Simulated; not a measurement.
**AlBFH₃OS: two torsions**

Aim: map the energy of AlBFH₃OS, SMILES OB(F)[S][AlH2] over two coordinates, and find its wells, ridges and stiffness.

The runs use an electronic-structure code; RKS PBE0-D4/def2-SVP.

## (1) Starting geometry

8 atoms, charge 0, spin multiplicity 1.

Atoms are counted from 1 here; the program's logs count them from 0.

Bond lengths: O1–B2 1.358 Å, O1–H6 0.974 Å, B2–F3 1.338 Å, B2–S4 1.847 Å, S4–Al5 2.214 Å, Al5–H7 1.593 Å, Al5–H8 1.591 Å. Angles: B2–O1–H6 112.4°, O1–B2–F3 117.1°, O1–B2–S4 121.1°, F3–B2–S4 121.8°, B2–S4–Al5 103.7°, S4–Al5–H7 112.9°, S4–Al5–H8 122.3°, H7–Al5–H8 124.8°.

Geometry (Å):

```
O     1.4003    0.0789    2.1177
B     0.7032   -0.2147    0.9897
F     0.7511   -1.4792    0.5548
S    -0.2703    1.0824    0.1068
Al   -1.0758    0.0203   -1.6606
H     1.3214    1.0163    2.3695
H    -1.9819    0.9497   -2.5836
H    -0.7558   -1.5107   -1.9500
```

This geometry comes from a loose relaxation at PBE in a small basis, which is not shown.

## (2) Geometry optimisation

File input.yaml:

```yaml
crystal:
  periodic: [false, false, false]
  atoms:
    - { symbol: O, position_ang: [1.400303, 0.078898, 2.117707] }
    - { symbol: B, position_ang: [0.703218, -0.214701, 0.989684] }
    - { symbol: F, position_ang: [0.751103, -1.479229, 0.554762] }
    - { symbol: S, position_ang: [-0.270257, 1.082448, 0.106763] }
    - { symbol: Al, position_ang: [-1.075803, 0.020269, -1.660622] }
    - { symbol: H, position_ang: [1.321379, 1.016339, 2.369535] }
    - { symbol: H, position_ang: [-1.981942, 0.949663, -2.583563] }
    - { symbol: H, position_ang: [-0.7558, -1.510688, -1.949966] }
basis:
  gaussian: { orbitals: def2-SVP }
hamiltonian:
  xc: pbe0
  dispersion: d4
output:
  forces: true
relax:
  f_tol: 0.003
  max_steps: 120
```

Started as:

```console
dft run input.yaml --threads 1 --pin off --max-ram 2560MiB --backend cpu --events-out ev --progress --plain --runs-dir out
```

The log of the run:

```text
Warning: RAYON_NUM_THREADS=1 ignored (pool sized by the plan → 1); use --threads N
The last accepted step is kept in <dir> (removed where the run ends without a failure and the disk answers)
Engine: dft, aarch64-unknown-linux-gnu
Functional definition: PBE0
  parameter a = 0.25
  parameter kappa = 0.804
  parameter beta = 0.06672455060314922
  exchange = (1 - a)*pbe_x(kappa = kappa, mu = beta*pi^2/3) + a*exact_x
  correlation = pbe_c(beta = beta)
954 factors; integrals over basis functions are off by at most 4.1e-4 eV
mean field evaluation 1: about -22899.7680 eV, gradient 4.7e1 eV
mean field evaluation 2: about -22895.3174 eV, gradient 6.9e1 eV
mean field evaluation 4: about -22903.6319 eV, gradient 2.6e0 eV
mean field evaluation 8: about -22903.6905 eV, gradient 1.0e-1 eV
mean field evaluation 16: about -22903.6905 eV, gradient 6.8e-6 eV
mean field -22903.69052622 eV, -841.6951021595 hartree, gradient 6.8e-6 eV, S^2 0.000000; 0 other end points of the search recorded, 0 dependent functions left out
the calculation of the forces begins
reference -22903.69055590 eV, -841.6951032502 hartree; 27, 27 occupied and 66, 66 virtual orbitals, 954 factors
relax step   1: F+E_penalty+E_count = -22903.84081318 eV  Δ(F+E_penalty+E_count) = +0.000e0 eV  max|allowed force component| = 5.551e-1 eV/Å  Δτ_max = 0.0000 Å  (26 SCF iters, accepted)
these checks for a lower state are left out or cut short: starts, cluster_reference, orbital_swaps, neighbouring_geometries, increment
954 factors; integrals over basis functions are off by at most 4.0e-4 eV
mean field -22903.70388302 eV, -841.6955930127 hartree, gradient 1.2e-5 eV, S^2 0.000000; 0 other end points of the search recorded, 0 dependent functions left out
the calculation of the forces begins
reference -22903.70391268 eV, -841.6955941029 hartree; 27, 27 occupied and 66, 66 virtual orbitals, 954 factors
relax step   2: F+E_penalty+E_count = -22903.85455979 eV  Δ(F+E_penalty+E_count) = -1.375e-2 eV  max|allowed force component| = 2.053e-1 eV/Å  Δτ_max = 0.0145 Å  (32 SCF iters, accepted)
these checks for a lower state are left out or cut short: starts, cluster_reference, orbital_swaps, neighbouring_geometries, increment
954 factors; integrals over basis functions are off by at most 3.9e-4 eV
mean field -22903.70354676 eV, -841.6955806555 hartree, gradient 1.2e-5 eV, S^2 0.000000; 0 other end points of the search recorded, 0 dependent functions left out
the calculation of the forces begins
reference -22903.70357644 eV, -841.6955817462 hartree; 27, 27 occupied and 66, 66 virtual orbitals, 954 factors
relax step   3: F+E_penalty+E_count = -22903.85439354 eV  Δ(F+E_penalty+E_count) = +1.662e-4 eV  max|allowed force component| = 1.520e-1 eV/Å  Δτ_max = 0.0162 Å  (30 SCF iters, rejected (line search))
these checks for a lower state are left out or cut short: starts, cluster_reference, orbital_swaps, neighbouring_geometries, increment
954 factors; integrals over basis functions are off by at most 3.9e-4 eV
mean field evaluation 32: about -22903.6570 eV, gradient 1.4e-3 eV
mean field -22903.70557309 eV, -841.6956551218 hartree, gradient 1.2e-5 eV, S^2 0.000000; 0 other end points of the search recorded, 0 dependent functions left out
the calculation of the forces begins
reference -22903.70560280 eV, -841.6956562136 hartree; 27, 27 occupied and 66, 66 virtual orbitals, 954 factors
relax step   4: F+E_penalty+E_count = -22903.85630261 eV  Δ(F+E_penalty+E_count) = -1.743e-3 eV  max|allowed force component| = 1.899e-2 eV/Å  Δτ_max = 0.0080 Å  (32 SCF iters, accepted)
these checks for a lower state are left out or cut short: starts, cluster_reference, orbital_swaps, neighbouring_geometries, increment
954 factors; integrals over basis functions are off by at most 3.9e-4 eV
mean field -22903.70555431 eV, -841.6956544316 hartree, gradient 8.0e-5 eV, S^2 0.000000; 0 other end points of the search recorded, 0 dependent functions left out
the calculation of the forces begins
reference -22903.70558401 eV, -841.6956555231 hartree; 27, 27 occupied and 66, 66 virtual orbitals, 954 factors
relax step   5: F+E_penalty+E_count = -22903.85634463 eV  Δ(F+E_penalty+E_count) = -4.203e-5 eV  max|allowed force component| = 7.235e-3 eV/Å  Δτ_max = 0.0032 Å  (20 SCF iters, accepted)
these checks for a lower state are left out or cut short: starts, cluster_reference, orbital_swaps, neighbouring_geometries, increment
954 factors; integrals over basis functions are off by at most 3.9e-4 eV
mean field -22903.70555427 eV, -841.6956544303 hartree, gradient 7.9e-5 eV, S^2 0.000000; 0 other end points of the search recorded, 0 dependent functions left out
the calculation of the forces begins
reference -22903.70558397 eV, -841.6956555217 hartree; 27, 27 occupied and 66, 66 virtual orbitals, 954 factors
relax step   6: F+E_penalty+E_count = -22903.85634583 eV  Δ(F+E_penalty+E_count) = -1.199e-6 eV  max|allowed force component| = 1.292e-2 eV/Å  Δτ_max = 0.0010 Å  (20 SCF iters, accepted)
these checks for a lower state are left out or cut short: starts, cluster_reference, orbital_swaps, neighbouring_geometries, increment
954 factors; integrals over basis functions are off by at most 3.9e-4 eV
mean field -22903.70556304 eV, -841.6956547525 hartree, gradient 5.5e-5 eV, S^2 0.000000; 0 other end points of the search recorded, 0 dependent functions left out
the calculation of the forces begins
reference -22903.70559274 eV, -841.6956558440 hartree; 27, 27 occupied and 66, 66 virtual orbitals, 954 factors
relax step   7: F+E_penalty+E_count = -22903.85635108 eV  Δ(F+E_penalty+E_count) = -5.245e-6 eV  max|allowed force component| = 5.628e-3 eV/Å  Δτ_max = 0.0006 Å  (20 SCF iters, accepted)
these checks for a lower state are left out or cut short: starts, cluster_reference, orbital_swaps, neighbouring_geometries, increment
954 factors; integrals over basis functions are off by at most 3.9e-4 eV
mean field -22903.70557630 eV, -841.6956552397 hartree, gradient 2.0e-5 eV, S^2 0.000000; 0 other end points of the search recorded, 0 dependent functions left out
the calculation of the forces begins
reference -22903.70560600 eV, -841.6956563314 hartree; 27, 27 occupied and 66, 66 virtual orbitals, 954 factors
relax step   8: F+E_penalty+E_count = -22903.85635995 eV  Δ(F+E_penalty+E_count) = -8.869e-6 eV  max|allowed force component| = 4.543e-4 eV/Å  Δτ_max = 0.0047 Å  (22 SCF iters, accepted)
these checks for a lower state are left out or cut short: starts, cluster_reference, orbital_swaps, neighbouring_geometries, increment
954 factors; integrals over basis functions are off by at most 4.0e-4 eV
mean field -22903.70559686 eV, -841.6956559954 hartree, gradient 1.2e-5 eV, S^2 0.000000; 0 other end points of the search recorded, 0 dependent functions left out
the calculation of the forces begins
reference -22903.70562658 eV, -841.6956570875 hartree; 27, 27 occupied and 66, 66 virtual orbitals, 954 factors
relax step   9: F+E_penalty+E_count = -22903.85636545 eV  Δ(F+E_penalty+E_count) = -5.499e-6 eV  max|allowed force component| = 1.016e-2 eV/Å  Δτ_max = 0.0204 Å  (30 SCF iters, accepted)
these checks for a lower state are left out or cut short: starts, cluster_reference, orbital_swaps, neighbouring_geometries, increment
954 factors; integrals over basis functions are off by at most 4.0e-4 eV
mean field evaluation 64: about -22903.7054 eV, gradient 2.7e-1 eV
mean field -22903.70560263 eV, -841.6956562073 hartree, gradient 1.1e-5 eV, S^2 0.000000; 0 other end points of the search recorded, 0 dependent functions left out
the calculation of the forces begins
reference -22903.70563235 eV, -841.6956572995 hartree; 27, 27 occupied and 66, 66 virtual orbitals, 954 factors
relax step  10: F+E_penalty+E_count = -22903.85637353 eV  Δ(F+E_penalty+E_count) = -8.085e-6 eV  max|allowed force component| = 7.880e-3 eV/Å  Δτ_max = 0.0056 Å  (24 SCF iters, accepted)
these checks for a lower state are left out or cut short: starts, cluster_reference, orbital_swaps, neighbouring_geometries, increment
954 factors; integrals over basis functions are off by at most 4.0e-4 eV
mean field -22903.70559179 eV, -841.6956558090 hartree, gradient 1.2e-5 eV, S^2 0.000000; 0 other end points of the search recorded, 0 dependent functions left out
the calculation of the forces begins
reference -22903.70562151 eV, -841.6956569011 hartree; 27, 27 occupied and 66, 66 virtual orbitals, 954 factors
relax step  11: F+E_penalty+E_count = -22903.85637054 eV  Δ(F+E_penalty+E_count) = +2.987e-6 eV  max|allowed force component| = 7.202e-3 eV/Å  Δτ_max = 0.0026 Å  (22 SCF iters, rejected (line search))
these checks for a lower state are left out or cut short: starts, cluster_reference, orbital_swaps, neighbouring_geometries, increment
954 factors; integrals over basis functions are off by at most 4.0e-4 eV
mean field -22903.70560301 eV, -841.6956562214 hartree, gradient 7.4e-5 eV, S^2 0.000000; 0 other end points of the search recorded, 0 dependent functions left out
the calculation of the forces begins
reference -22903.70563273 eV, -841.6956573135 hartree; 27, 27 occupied and 66, 66 virtual orbitals, 954 factors
relax step  12: F+E_penalty+E_count = -22903.85638356 eV  Δ(F+E_penalty+E_count) = -1.003e-5 eV  max|allowed force component| = 2.190e-3 eV/Å  Δτ_max = 0.0013 Å  (20 SCF iters, accepted)
these checks for a lower state are left out or cut short: starts, cluster_reference, orbital_swaps, neighbouring_geometries, increment
954 factors; integrals over basis functions are off by at most 4.0e-4 eV
mean field -22903.70560577 eV, -841.6956563227 hartree, gradient 1.0e-5 eV, S^2 0.000000; 0 other end points of the search recorded, 0 dependent functions left out
the calculation of the forces begins
reference -22903.70563549 eV, -841.6956574149 hartree; 27, 27 occupied and 66, 66 virtual orbitals, 954 factors
relax step  13: F+E_penalty+E_count = -22903.85638567 eV  Δ(F+E_penalty+E_count) = -2.109e-6 eV  max|allowed force component| = 1.690e-3 eV/Å  Δτ_max = 0.0038 Å  (23 SCF iters, accepted)
these checks for a lower state are left out or cut short: starts, cluster_reference, orbital_swaps, neighbouring_geometries, increment
954 factors; integrals over basis functions are off by at most 4.0e-4 eV
mean field -22903.70561042 eV, -841.6956564937 hartree, gradient 2.0e-5 eV, S^2 0.000000; 0 other end points of the search recorded, 0 dependent functions left out
the calculation of the forces begins
reference -22903.70564014 eV, -841.6956575860 hartree; 27, 27 occupied and 66, 66 virtual orbitals, 954 factors
relax step  14: F+E_penalty+E_count = -22903.85638911 eV  Δ(F+E_penalty+E_count) = -3.437e-6 eV  max|allowed force component| = 2.137e-3 eV/Å  Δτ_max = 0.0092 Å  (23 SCF iters, accepted)
954 factors; integrals over basis functions are off by at most 4.0e-4 eV
mean field evaluation 96: about -22903.6465 eV, gradient 2.5e0 eV
mean field -22903.70561042 eV, -841.6956564937 hartree, gradient 2.0e-5 eV, S^2 0.000000; 1 other end points of the search recorded, 0 dependent functions left out
the calculation of the forces begins
reference -22903.70564014 eV, -841.6956575860 hartree; 27, 27 occupied and 66, 66 virtual orbitals, 954 factors
Total energy: -22903.85641883 eV, -841.7011986004 hartree
Atom 0 at     1.379735     0.077947     2.111817 Å, force     0.000143    -0.000179     0.001101 eV/Å
Atom 1 at     0.715880    -0.207306     0.977461 Å, force     0.001525    -0.002137    -0.001126 eV/Å
Atom 2 at     0.785632    -1.453584     0.529503 Å, force    -0.000110     0.000062     0.000317 eV/Å
Atom 3 at    -0.246048     1.078762     0.089524 Å, force    -0.001139     0.002016     0.000138 eV/Å
Atom 4 at    -1.076297     0.018404    -1.652098 Å, force    -0.001456    -0.000398     0.000316 eV/Å
Atom 5 at     1.290516     0.996435     2.384495 Å, force    -0.000028     0.000570    -0.000147 eV/Å
Atom 6 at    -1.964730     0.943657    -2.578511 Å, force     0.000664     0.000250    -0.000528 eV/Å
Atom 7 at    -0.792487    -1.511316    -1.917891 Å, force     0.000401    -0.000185    -0.000070 eV/Å
Dipole moment:    -0.062750     0.242059     0.010934 e Å
```

It took 66 s on 1 thread of Arm Neoverse V1, shared host; peak memory 0.19 GiB.

Relaxation path:

```
step  energy from step 1 (eV)  largest force component (eV/Å)
   1                   0.0000                          0.5551
   2                  -0.0137                          0.2053
   3                  -0.0136                          0.1520
   4                  -0.0155                          0.0190
   5                  -0.0155                          0.0072
   6                  -0.0155                          0.0129
   7                  -0.0155                          0.0056
   8                  -0.0155                          0.0005
   9                  -0.0156                          0.0102
  10                  -0.0156                          0.0079
  11                  -0.0156                          0.0072
  12                  -0.0156                          0.0022
  13                  -0.0156                          0.0017
  14                  -0.0156                          0.0021
```

Close pairs (by a distance rule), those that changed most:

```
  bond  before (Å)  after (Å)  change (Å)
 O1–B2       1.358      1.345      -0.013
Al5–H8       1.591      1.578      -0.012
S4–Al5       2.214      2.202      -0.012
 B2–F3       1.338      1.326      -0.012
 O1–H6       0.974      0.962      -0.012
 B2–S4       1.847      1.835      -0.011
Al5–H7       1.593      1.582      -0.010
```

## (3) Setting up the map

- dihedral O1–B2–S4–Al5: 18 values from −180 to 160 °, periodic
- dihedral B2–S4–Al5–H7: 18 values from −180 to 160 °, periodic

Nothing else is relaxed (all other coordinates rigid). Energies count from the relaxed molecule at the same level. Points are written as (first, second).

Below, 2 of the grid's runs; all are launched alike.

(Continued in part 2 of 2.)
